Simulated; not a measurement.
# ScIn3: one candidate of a structure search

Aim: relax a trial structure of ScIn3 and see where it ends.

Program: an electronic-structure code. Level of theory: DFT PBE, scalar-relativistic, plane waves, PAW. These are calculated values, not measurements.

## 1. The system as given

Symmetry: R-3m, No. 166, trigonal system. Conventional cell: a = 5.379 Å, b = 5.379 Å, c = 12.020 Å, α = 90.00°, β = 90.00°, γ = 120.00°. Sc (site symmetry -3m) has 6 In at 2.53 Å as nearest neighbours. In (site symmetry 2/m) has 2 Sc at 2.53 Å and 4 In at 2.69 Å as nearest neighbours.

Coordinates:

```cif
data_structure
_symmetry_space_group_name_H-M 'P 1'
_symmetry_Int_Tables_number 1
_cell_length_a 5.0692
_cell_length_b 5.0692
_cell_length_c 5.0692
_cell_angle_alpha 64.080
_cell_angle_beta 64.080
_cell_angle_gamma 64.080
_cell_volume 100.38
loop_
_atom_site_label
_atom_site_type_symbol
_atom_site_fract_x
_atom_site_fract_y
_atom_site_fract_z
_atom_site_occupancy
Sc1 Sc 0.50000 0.50000 0.50000 1
In1 In 0.50000 0.50000 0.00000 1
In2 In 0.00000 0.50000 0.50000 1
In3 In 0.50000 0.00000 0.50000 1
```

A structure generator made this guess: random cell by space group and Wyckoff sites (R-3m, No. 166). The dimensions are guesses.

## 2. A first look at the guess

input.yaml

```yaml
crystal:
  lattice:
    - [2.68928809, 1.5526612, 4.00677503]
    - [-2.68928809, 1.5526612, 4.00677503]
    - [0.0, -3.1053224, 4.00677503]
  atoms:
    - { symbol: Sc, position: [0.5, 0.5, 0.5] }
    - { symbol: In, position: [0.5, 0.5, 0.0] }
    - { symbol: In, position: [0.0, 0.5, 0.5] }
    - { symbol: In, position: [0.5, 0.0, 0.5] }
basis:
  ecutwfc: 420
kpoints:
  mp_grid: { grid: [6, 6, 6] }
hamiltonian:
  xc: pbe
scf:
  occupations: { method: gaussian, width: 0.1 }
  lower_state_search: "off"
output:
  forces: true
  stress: true
  eigenvalues: true
```

On the command line:

```sh
$ dft run input.yaml --threads 1 --pin off --max-ram 2560MiB --backend cpu --events-out ev --progress --plain --runs-dir out
```

Standard output, cut to the lines that bear on the results:

```text
Warning: RAYON_NUM_THREADS=1 ignored (pool sized by the plan → 1); use --threads N
[...]
Pseudopotentials: kind: paw
Pseudopotential: Sc, paw, valence charge 11, recommended cutoff 420 eV (normal), Sc.paw
Pseudopotential: In, paw, valence charge 13, recommended cutoff 420 eV (normal), In.paw
Functional definition: PBE
[...]
Crystal: 4 atoms, lattice volume = 100.383 Å³
Basis set: ecut = 420 eV, 1933 PW (Γ), exchange–correlation on 72×72×72 points (8 copies of the dense FFT grid, shifted against one another)
Bands: 30, of which v1, the nominal top of the filled ones, is band 25 counted from 1 (24 counted from 0)
Symmetry: 12 space group operations
Space group: R-3m (ITA 166), of the structure as read, at distance tolerance 4.6e-5 Å
k-points: 32 of 216
[...]
SCF iter   1: F=—  HF=-18923.151082 eV  |F-HF|=—  |Δ(HF+E_count)|=         —  Δρ=3.55e-3  dr2=1.66e-2  ethr=1.77e-3  ⟨swp⟩=6.0  Hψ=3853  notcnv=0
[...]
SCF iter   8: F=-18923.150512 eV  HF=-18923.150512 eV  |F-HF|=3.28e-9  |Δ(HF+E_count)|=   2.41e-8  Δρ=2.55e-6  dr2=8.49e-9  ethr=2.00e-10  ⟨swp⟩=6.4  Hψ=4240  notcnv=0
[...]
SCF converged after 8 iterations
Free energy (F): -18923.150512 eV
[...]
E sigma→0 (E₀):  -18923.134418 eV
Entropy (-TS):   -0.032188 eV (-8.047 meV/atom)
Fermi energy:    10.054015 eV
[...]
--- Forces (eV/Å), atoms counted from 1 ---
  atom   1  Sc     0.00000000     0.00000000    -0.00000000
  atom   2  In    -0.00000000    -0.00000000     0.00000000
  atom   3  In     0.00000000     0.00000000    -0.00000000
  atom   4  In    -0.00000000     0.00000000    -0.00000000
[...]
--- Stress (GPa, compression-positive) ---
       30.735040       0.000000       0.000000
        0.000000      30.735040      -0.000000
        0.000000      -0.000000      41.981292
  P = ⅓ Tr σ = 34.4838 GPa (344.838 kbar)
--- Band table (eV; the first three rows and the last of 32) ---
[...]
```

Run time: 6.5 s. Hardware: 1 thread of Intel Xeon at 2.70GHz, shared host; peak memory 0.43 GiB.

Read-out: pressure 34.5 GPa, largest force 0.00 eV/Å, gap on this mesh none (metal). A guess like this is first relaxed loosely on the coarse mesh.

## 3. A loose first relaxation

Changes to input.yaml since step 2:

```diff
@@ -23 +23,6 @@
   eigenvalues: true
+relax:
+  adjacent_minimum: "off"
+  f_tol: 0.04
+  max_steps: 70
+  cell: { stress_tol: 0.4 }
```

On the command line:

```sh
$ dft run input.yaml --threads 1 --pin off --max-ram 2560MiB --backend cpu --events-out ev --progress --plain --runs-dir out
```

Standard output:

```text
Warning: RAYON_NUM_THREADS=1 ignored (pool sized by the plan → 1); use --threads N
Engine: dft, x86_64-unknown-linux-gnu
Pseudopotentials: kind: paw
Pseudopotential: Sc, paw, valence charge 11, recommended cutoff 420 eV (normal), Sc.paw
Pseudopotential: In, paw, valence charge 13, recommended cutoff 420 eV (normal), In.paw
Functional definition: PBE
  parameter kappa = 0.804
  parameter beta = 0.06672455060314922
  exchange = pbe_x(kappa = kappa, mu = beta*pi^2/3)
  correlation = pbe_c(beta = beta)
Crystal: 4 atoms, lattice volume = 100.383 Å³
Basis set: ecut = 420 eV, 1933 PW (Γ), exchange–correlation on 72×72×72 points (8 copies of the dense FFT grid, shifted against one another)
Bands: 30, of which v1, the nominal top of the filled ones, is band 25 counted from 1 (24 counted from 0)
Symmetry: 12 space group operations
Space group: R-3m (ITA 166), of the structure as read, at distance tolerance 4.6e-5 Å
k-points: 32 of 216
Non-local potential: Sc, projectors of the file, l = 0: 3, l = 1: 2, l = 2: 3, l = 3: 1
Non-local potential: In, projectors of the file, l = 0: 2, l = 1: 2, l = 2: 2, l = 3: 2
PAW form: soft (Blöchl's): semilocal exchange-correlation on the pseudo side does not see the compensation charge
PAW one-centre angular grid: Sc, 590 points (default); XC on 64 Gauss nodes
PAW one-centre angular grid: In, 590 points (default); XC on 64 Gauss nodes
Initial density: superposition of atomic densities (neutral atoms: chi_scale 0, normalization atom), corrected by the library's trained network
Initial wavefunctions: pseudopotential atomic-orbital guess
Functional: x = pbe(κ = 0.804, μ = 0.2195149727645171), c = pbe(β = 0.06672455060314922)
SCF iter   1: F=—  HF=-18923.151082 eV  |F-HF|=—  |Δ(HF+E_count)|=         —  Δρ=3.55e-3  dr2=1.66e-2  ethr=1.77e-3  ⟨swp⟩=6.0  Hψ=3853  notcnv=0
preconditioner: auto → LDOS  [metal: Δε(μ)=0.011 eV  Ē_g=13.348 eV  σ=0.100 eV  W_gap=0.06  n_scr=20 (ndim 8)  ℏωp=24.0 eV  f_vac=0.053  D(μ)=6.56/eV (n_scr^D=64)  β→1.0]
SCF iter   2: F=—  HF=-18923.150414 eV  |F-HF|=—  |Δ(HF+E_count)|=   6.69e-4  Δρ=1.13e-3  dr2=1.22e-3  ethr=3.32e-5  ⟨swp⟩=2.2  Hψ=1971  notcnv=0
SCF iter   3: F=—  HF=-18923.150550 eV  |F-HF|=—  |Δ(HF+E_count)|=   1.37e-4  Δρ=6.03e-4  dr2=4.86e-4  ethr=2.44e-6  ⟨swp⟩=2.0  Hψ=1737  notcnv=0
SCF iter   4: F=—  HF=-18923.150534 eV  |F-HF|=—  |Δ(HF+E_count)|=   1.60e-5  Δρ=2.92e-4  dr2=1.60e-4  ethr=9.72e-7  ⟨swp⟩=2.0  Hψ=1625  notcnv=0
SCF iter   5: F=—  HF=-18923.150517 eV  |F-HF|=—  |Δ(HF+E_count)|=   1.69e-5  Δρ=1.28e-4  dr2=2.59e-5  ethr=3.19e-7  ⟨swp⟩=3.0  Hψ=1640  notcnv=0
SCF iter   6: F=—  HF=-18923.150512 eV  |F-HF|=—  |Δ(HF+E_count)|=   5.46e-6  Δρ=4.15e-5  dr2=2.50e-6  ethr=5.19e-8  ⟨swp⟩=2.0  Hψ=1069  notcnv=0
SCF iter   7: F=—  HF=-18923.150512 eV  |F-HF|=—  |Δ(HF+E_count)|=   4.39e-8  Δρ=1.39e-5  dr2=2.89e-7  ethr=5.00e-9  ⟨swp⟩=2.2  Hψ=1250  notcnv=0
SCF iter   8: F=-18923.150512 eV  HF=-18923.150512 eV  |F-HF|=3.34e-9  |Δ(HF+E_count)|=   2.45e-8  Δρ=2.55e-6  dr2=8.45e-9  ethr=2.00e-10  ⟨swp⟩=6.4  Hψ=4227  notcnv=0
SCF 1 converged in 8 iterations: F = -18923.150512 eV  dr2 = 8.45e-9
relax step   1: F+E_penalty+E_count = -18923.15051189 eV  Δ(F+E_penalty+E_count) = +0.000e0 eV  max|allowed force component| = 1.199e-28 eV/Å  Δτ_max = 0.0000 Å  P = +34.484 GPa  Ω = 100.383 Å³  (8 SCF iters, dr2 threshold 1.00e-7 eV, accepted)
Crystal: 4 atoms, lattice volume = 112.851 Å³
Basis set: ecut = 420 eV, 2199 PW (Γ), exchange–correlation on 72×72×72 points (8 copies of the dense FFT grid, shifted against one another)
Initial density: handed on by an earlier stage of this run
Initial wavefunctions: those handed on with the density
iter 1 solved again at ethr=2.07e-3 eV; its pass at ethr=3.10e-3 eV (dr2=1.03e0 eV) is discarded
SCF iter   1: F=—  HF=-18925.454848 eV  |F-HF|=—  |Δ(HF+E_count)|=         —  Δρ=1.91e-2  dr2=1.03e0  ethr=2.07e-3  ⟨swp⟩=1.0  Hψ=5654  notcnv=0
preconditioner: auto → LDOS  [metal: Δε(μ)=0.015 eV  Ē_g=13.344 eV  σ=0.100 eV  W_gap=0.08  n_scr=20 (ndim 8)  ℏωp=22.7 eV  f_vac=0.081  D(μ)=5.15/eV (n_scr^D=56)  β→1.0]
SCF iter   2: F=—  HF=-18925.283567 eV  |F-HF|=—  |Δ(HF+E_count)|=   1.71e-1  Δρ=8.26e-3  dr2=8.91e-2  ethr=2.07e-3  ⟨swp⟩=2.1  Hψ=1216  notcnv=0
SCF iter   3: F=—  HF=-18925.296031 eV  |F-HF|=—  |Δ(HF+E_count)|=   1.25e-2  Δρ=5.90e-3  dr2=6.72e-2  ethr=1.78e-4  ⟨swp⟩=2.0  Hψ=1829  notcnv=0  defer=3
SCF iter   4: F=—  HF=-18925.283041 eV  |F-HF|=—  |Δ(HF+E_count)|=   1.30e-2  Δρ=1.99e-3  dr2=4.43e-3  ethr=1.34e-4  ⟨swp⟩=2.0  Hψ=1759  notcnv=0  defer=3
SCF iter   5: F=—  HF=-18925.283069 eV  |F-HF|=—  |Δ(HF+E_count)|=   2.87e-5  Δρ=3.88e-4  dr2=2.20e-4  ethr=8.86e-6  ⟨swp⟩=2.0  Hψ=1715  notcnv=0  defer=3
SCF iter   6: F=—  HF=-18925.283174 eV  |F-HF|=—  |Δ(HF+E_count)|=   1.05e-4  Δρ=1.05e-4  dr2=2.05e-5  ethr=4.41e-7  ⟨swp⟩=2.9  Hψ=1740  notcnv=0  defer=3
SCF iter   7: F=—  HF=-18925.283173 eV  |F-HF|=—  |Δ(HF+E_count)|=   1.09e-6  Δρ=2.04e-5  dr2=7.62e-7  ethr=4.10e-8  ⟨swp⟩=2.0  Hψ=1187  notcnv=0  defer=3
SCF iter   8: F=-18925.283173 eV  HF=-18925.283173 eV  |F-HF|=1.94e-8  |Δ(HF+E_count)|=   2.61e-7  Δρ=5.77e-6  dr2=4.50e-8  ethr=8.00e-10  ⟨swp⟩=6.9  Hψ=4210  notcnv=0
SCF 2 converged in 8 iterations: F = -18925.283173 eV  dr2 = 4.50e-8
relax step   2: F+E_penalty+E_count = -18925.28317313 eV  Δ(F+E_penalty+E_count) = -2.133e0 eV  max|allowed force component| = 2.735e-29 eV/Å  Δτ_max = 0.0000 Å  P = +20.360 GPa  Ω = 112.851 Å³  energy of the carried Pulay correction = -4.276e-3 eV  (8 SCF iters, dr2 threshold 4.00e-7 eV, accepted)
Crystal: 4 atoms, lattice volume = 125.533 Å³
Basis set: ecut = 420 eV, 2469 PW (Γ), exchange–correlation on 72×72×72 points (8 copies of the dense FFT grid, shifted against one another)
iter 1 solved again at ethr=1.52e-3 eV; its pass at ethr=3.10e-3 eV (dr2=7.58e-1 eV) is discarded
SCF iter   1: F=—  HF=-18926.676418 eV  |F-HF|=—  |Δ(HF+E_count)|=         —  Δρ=1.51e-2  dr2=7.58e-1  ethr=1.52e-3  ⟨swp⟩=1.0  Hψ=5436  notcnv=0
preconditioner: auto → LDOS  [metal: Δε(μ)=0.005 eV  Ē_g=13.004 eV  σ=0.100 eV  W_gap=0.03  n_scr=26 (ndim 8)  ℏωp=21.5 eV  f_vac=0.101  D(μ)=4.93/eV (n_scr^D=44)  β→1.0]
SCF iter   2: F=—  HF=-18926.554179 eV  |F-HF|=—  |Δ(HF+E_count)|=   1.22e-1  Δρ=5.88e-3  dr2=4.99e-2  ethr=1.52e-3  ⟨swp⟩=2.1  Hψ=1218  notcnv=0
SCF iter   3: F=—  HF=-18926.562572 eV  |F-HF|=—  |Δ(HF+E_count)|=   8.39e-3  Δρ=4.23e-3  dr2=3.88e-2  ethr=9.97e-5  ⟨swp⟩=2.0  Hψ=1795  notcnv=0  defer=2
SCF iter   4: F=—  HF=-18926.555368 eV  |F-HF|=—  |Δ(HF+E_count)|=   7.20e-3  Δρ=1.32e-3  dr2=2.15e-3  ethr=7.77e-5  ⟨swp⟩=2.0  Hψ=1639  notcnv=0  defer=2
SCF iter   5: F=—  HF=-18926.555320 eV  |F-HF|=—  |Δ(HF+E_count)|=   4.78e-5  Δρ=2.43e-4  dr2=7.98e-5  ethr=4.30e-6  ⟨swp⟩=2.0  Hψ=1651  notcnv=0  defer=2
SCF iter   6: F=—  HF=-18926.555390 eV  |F-HF|=—  |Δ(HF+E_count)|=   6.94e-5  Δρ=6.47e-5  dr2=8.40e-6  ethr=1.60e-7  ⟨swp⟩=3.0  Hψ=1731  notcnv=0  defer=3
SCF iter   7: F=-18926.555390 eV  HF=-18926.555390 eV  |F-HF|=7.71e-10  |Δ(HF+E_count)|=   1.99e-7  Δρ=1.12e-5  dr2=2.80e-7  ethr=8.00e-10  ⟨swp⟩=5.2  Hψ=4604  notcnv=0
SCF 3 converged in 7 iterations: F = -18926.555390 eV  dr2 = 2.80e-7
relax step   3: F+E_penalty+E_count = -18926.55538983 eV  Δ(F+E_penalty+E_count) = -1.272e0 eV  max|allowed force component| = 2.819e-28 eV/Å  Δτ_max = 0.0000 Å  P = +11.322 GPa  Ω = 125.533 Å³  energy of the carried Pulay correction = -8.002e-3 eV  (7 SCF iters, dr2 threshold 4.00e-7 eV, accepted)
[... 12 lines left out ...]
relax step   4: F+E_penalty+E_count = -18927.24312796 eV  Δ(F+E_penalty+E_count) = -6.877e-1 eV  max|allowed force component| = 1.262e-28 eV/Å  Δτ_max = 0.0000 Å  P = +5.130 GPa  Ω = 138.659 Å³  energy of the carried Pulay correction = -1.134e-2 eV  (7 SCF iters, dr2 threshold 4.00e-7 eV, accepted)
[... 12 lines left out ...]
relax step   5: F+E_penalty+E_count = -18927.47634714 eV  Δ(F+E_penalty+E_count) = -2.332e-1 eV  max|allowed force component| = 1.336e-28 eV/Å  Δτ_max = 0.0000 Å  P = +0.558 GPa  Ω = 151.698 Å³  energy of the carried Pulay correction = -1.424e-2 eV  (7 SCF iters, dr2 threshold 4.00e-7 eV, accepted)
[... 10 lines left out ...]
relax step   6: F+E_penalty+E_count = -18927.47967923 eV  Δ(F+E_penalty+E_count) = -3.332e-3 eV  max|allowed force component| = 1.077e-28 eV/Å  Δτ_max = 0.0000 Å  P = +0.039 GPa  Ω = 153.544 Å³  energy of the carried Pulay correction = -1.463e-2 eV  (5 SCF iters, dr2 threshold 4.00e-7 eV, accepted)
[... 12 lines left out ...]
relax step   7: F+E_penalty+E_count = -18927.58341035 eV  Δ(F+E_penalty+E_count) = -1.037e-1 eV  max|allowed force component| = 1.075e-28 eV/Å  Δτ_max = 0.0000 Å  P = +1.410 GPa  Ω = 153.544 Å³  stress off target by 2.08e0 GPa  SCF on the basis re-selected at this cell (its energy is not comparable with the rows above)  (7 SCF iters)
[... 12 lines left out ...]
relax step   8: F+E_penalty+E_count = -18927.61230902 eV  Δ(F+E_penalty+E_count) = -2.890e-2 eV  max|allowed force component| = 5.456e-29 eV/Å  Δτ_max = 0.0000 Å  P = +0.534 GPa  Ω = 158.070 Å³  energy of the carried Pulay correction = -6.952e-4 eV  (6 SCF iters, dr2 threshold 4.00e-7 eV, accepted)
[... 11 lines left out ...]
relax step   9: F+E_penalty+E_count = -18927.61835976 eV  Δ(F+E_penalty+E_count) = -6.051e-3 eV  max|allowed force component| = 9.256e-29 eV/Å  Δτ_max = 0.0000 Å  P = +0.026 GPa  Ω = 160.851 Å³  energy of the carried Pulay correction = -1.101e-3 eV  (6 SCF iters, dr2 threshold 4.00e-7 eV, accepted)
Basis set: ecut = 420 eV, 3137 PW (Γ), exchange–correlation on 90×90×90 points (8 copies of the dense FFT grid, shifted against one another)
iter 1 solved again at ethr=1.98e-8 eV; its pass at ethr=3.10e-3 eV (dr2=9.92e-6 eV) is discarded
SCF iter   1: F=—  HF=-18927.619368 eV  |F-HF|=—  |Δ(HF+E_count)|=         —  Δρ=6.83e-5  dr2=1.41e-6  ethr=1.98e-8  ⟨swp⟩=3.8  Hψ=6800  notcnv=0
preconditioner: auto → LDOS  [metal: Δε(μ)=0.043 eV  Ē_g=12.186 eV  σ=0.100 eV  W_gap=0.24  n_scr=26 (ndim 8)  ℏωp=19.0 eV  f_vac=0.156  D(μ)=4.88/eV (n_scr^D=26)  β→1.0]
SCF iter   2: F=—  HF=-18927.619424 eV  |F-HF|=—  |Δ(HF+E_count)|=   5.58e-5  Δρ=2.72e-5  dr2=8.16e-7  ethr=2.83e-9  ⟨swp⟩=2.2  Hψ=1753  notcnv=0
SCF iter   3: F=—  HF=-18927.619423 eV  |F-HF|=—  |Δ(HF+E_count)|=   3.93e-7  Δρ=6.55e-6  dr2=5.37e-8  ethr=1.63e-9  ⟨swp⟩=2.0  Hψ=1634  notcnv=0
SCF iter   4: F=-18927.619423 eV  HF=-18927.619423 eV  |F-HF|=6.80e-10  |Δ(HF+E_count)|=   1.60e-9  Δρ=9.49e-7  dr2=9.71e-10  ethr=5.12e-12  ⟨swp⟩=3.8  Hψ=4142  notcnv=0
SCF 10 converged in 4 iterations: F = -18927.619423 eV  dr2 = 9.71e-10
relax step  10: F+E_penalty+E_count = -18927.61942320 eV  Δ(F+E_penalty+E_count) = -1.063e-3 eV  max|allowed force component| = 7.363e-29 eV/Å  Δτ_max = 0.0000 Å  P = +0.024 GPa  Ω = 160.851 Å³  stress off target by 6.47e-2 GPa  SCF on the basis re-selected at this cell (its energy is not comparable with the rows above)  (4 SCF iters)
basis re-selected at this cell: Δ(F+E_penalty+E_count) = -1.063e-3 eV, ΔP = -0.003 GPa vs the last step (what re-selecting the basis moved, of the pressure what is left beyond the Pulay correction that the steps carried, after the strain that the cell walked since its last selection, with what the two solves' SCF thresholds leave and, on support functions, any second-order correction that the steps lacked; it is no measure of the basis error at this ecutwfc). The dense FFT grid was sized anew with the basis: this SCF ran on 45×45×45 points, the steps before it on 40×40×40, so part of this shift can come from that change (see relax.cell in the input reference). This SCF's stress stands 6.47e-2 GPa from its target on what of the cell is left free (relax.cell.stress_tol is 4.00e-1 GPa) and its largest allowed force component is 7.36e-29 eV/Å (relax.f_tol is 4.00e-2 eV/Å): within both
SCF converged after 4 iterations
Free energy (F): -18927.619423 eV
Harris-Foulkes:  -18927.619423 eV  (|F-HF|=6.80e-10)
Internal energy: -18927.595007 eV  (E = F + TS)
E sigma→0 (E₀):  -18927.607215 eV
Entropy (-TS):   -0.024417 eV (-6.104 meV/atom)
Fermi energy:    5.016234 eV
--- Per-component energies (eV) ---
  E_band       = -489.519841
  E_kinetic    = 983.658527
  E_local      = -6018.657908  (includes V_loc(G=0)·N_el)
  E_nonlocal   = 1181.111826
  E_hartree    = 2402.169762
  E_xc         = -749.607338
  E_vxc        = -425.496751  (∫ρ·V_xc dr)
  E_paw        = -13412.635769  (= ΣΔE_a)
  E_vpaw       = -1014.475983  (= ΣTr[D̂ρ^β])
  E_aug_tail   = 0.000087  (compensation charges beyond the density's cutoff)
  E_ewald      = -3313.634193
  E_smearing   = -0.024417  (= −TS)
  E_closure    = -0.000000  (closes the sum)
  Σ components = -18927.619423   (vs F -18927.619423, Δ=0.00e0)
--- Forces (eV/Å), atoms counted from 1 ---
  atom   1  Sc     0.00000000    -0.00000000     0.00000000
  atom   2  In     0.00000000    -0.00000000    -0.00000000
  atom   3  In     0.00000000     0.00000000     0.00000000
  atom   4  In     0.00000000     0.00000000     0.00000000
  max |Σ_I F_I| component: 2.61e-28 eV/Å
--- Stress (GPa, compression-positive) ---
        0.003014       0.000000      -0.000000
        0.000000       0.003014      -0.000000
       -0.000000      -0.000000       0.064744
  P = ⅓ Tr σ = 0.0236 GPa (0.236 kbar)
--- Band table (eV; the first three rows and the last of 32) ---
  k-point 0: bands = ["-45.2089", "-23.9248", "-23.9248", "-23.6656", "-9.7565", "-9.6488", "-9.6488", "-9.5561", "-9.4358", "-9.4071", "-9.4071", "-9.2765", "-9.2765", "-9.2462", "-9.2266", "-9.2266", "-9.1128", "-9.1128", "-8.9712", "-2.5631", "2.2362", "2.2362", "2.6589", "4.7871", "4.7871", "4.8057", "5.6516", "6.0680", "6.0680", "6.9246"]
  k-point 1: bands = ["-45.2089", "-23.9250", "-23.9248", "-23.6659", "-9.7245", "-9.6381", "-9.6096", "-9.5390", "-9.4269", "-9.4045", "-9.3954", "-9.2865", "-9.2779", "-9.2548", "-9.2454", "-9.2295", "-9.1515", "-9.1198", "-9.0069", "-2.4273", "1.1542", "2.0779", "3.5159", "4.6458", "4.8525", "5.1469", "5.8609", "6.0604", "6.0934", "6.4334"]
  k-point 2: bands = ["-45.2089", "-23.9254", "-23.9249", "-23.6666", "-9.6746", "-9.5767", "-9.5032", "-9.5003", "-9.4023", "-9.3908", "-9.3629", "-9.3134", "-9.2984", "-9.2917", "-9.2786", "-9.2519", "-9.2318", "-9.1688", "-9.0660", "-2.0490", "0.0318", "1.8323", "3.7781", "4.4232", "5.1819", "5.7503", "5.7738", "5.9968", "6.0475", "6.8610"]
  k-point 31: bands = ["-45.2088", "-23.9259", "-23.9259", "-23.6699", "-9.7521", "-9.6483", "-9.6483", "-9.5305", "-9.4272", "-9.4010", "-9.4010", "-9.2721", "-9.2721", "-9.2474", "-9.2212", "-9.2212", "-9.1139", "-9.1139", "-8.9712", "-2.0890", "1.6661", "2.4765", "2.4765", "2.7883", "4.1780", "4.1780", "5.1043", "5.1043", "6.9729", "7.1641"]
--- Relaxed structure (8 steps of the walk, 8 accepted, 2 SCFs on fresh bases) ---
  F+E_penalty+E_count = -18927.61942320 eV   max|allowed force component| = 7.363e-29 eV/Å   (the final SCF, on the basis selected at the relaxed cell)
  cell:  # Å, volume = 160.8510 Å³
    - [3.0746267554259914, 1.7751365849028213, 4.911885700938509]
    - [-3.0746267554259914, 1.7751365849028213, 4.911885700938509]
    - [3.4946989291050197e-34, -3.550273169805644, 4.911885700938509]
  atoms:
    - { symbol: Sc, position: [0.49999999999999994, 0.49999999999999994, 0.49999999999999994] }
    - { symbol: In, position: [0.5, 0.5, 0.0] }
    - { symbol: In, position: [0.0, 0.5, 0.4999999999999999] }
    - { symbol: In, position: [0.5, 0.0, 0.4999999999999999] }
```

Wall time 78 s (1 thread of Intel Xeon at 2.70GHz, shared host); peak memory 0.53 GiB.

The steps of the relaxation:

```
step  energy from step 1 (eV/cell)  largest force component (eV/Å)  pressure (GPa)  volume (Å³)
   1                        0.0000                          0.0000           34.48       100.38
   2                       -2.1327                          0.0000           20.36       112.85
   3                       -3.4049                          0.0000           11.32       125.53
   4                       -4.0926                          0.0000            5.13       138.66
   5                       -4.3258                          0.0000            0.56       151.70
   6                       -4.3292                          0.0000            0.04       153.54
   7                       -4.4329                          0.0000            1.41       153.54
   8                       -4.4618                          0.0000            0.53       158.07
   9                       -4.4678                          0.0000            0.03       160.85
  10                       -4.4689                          0.0000            0.02       160.85
```

Step 1 is the start. Steps 7, 10 each repeat the geometry before them on a plane-wave basis chosen anew, so the energy can jump there without any move.

Lengths and angles in the start's conventional setting:

|  | before | after | change |
| --- | --- | --- | --- |
| a (Å) | 5.379 | 6.149 | +14.3 % |
| b (Å) | 5.379 | 6.149 | +14.3 % |
| c (Å) | 12.020 | 14.736 | +22.6 % |
| volume (Å³/atom) | 25.10 | 40.21 | +60.2 % |
| shortest distance (Å) | 2.535 | 3.030 | +19.6 % |
| space group (0.01 Å) | R-3m | R-3m | same |

The run keeps the 12 symmetry operations of the start, so it could not have lowered the symmetry.

(Part 1 of 2 ends here.)
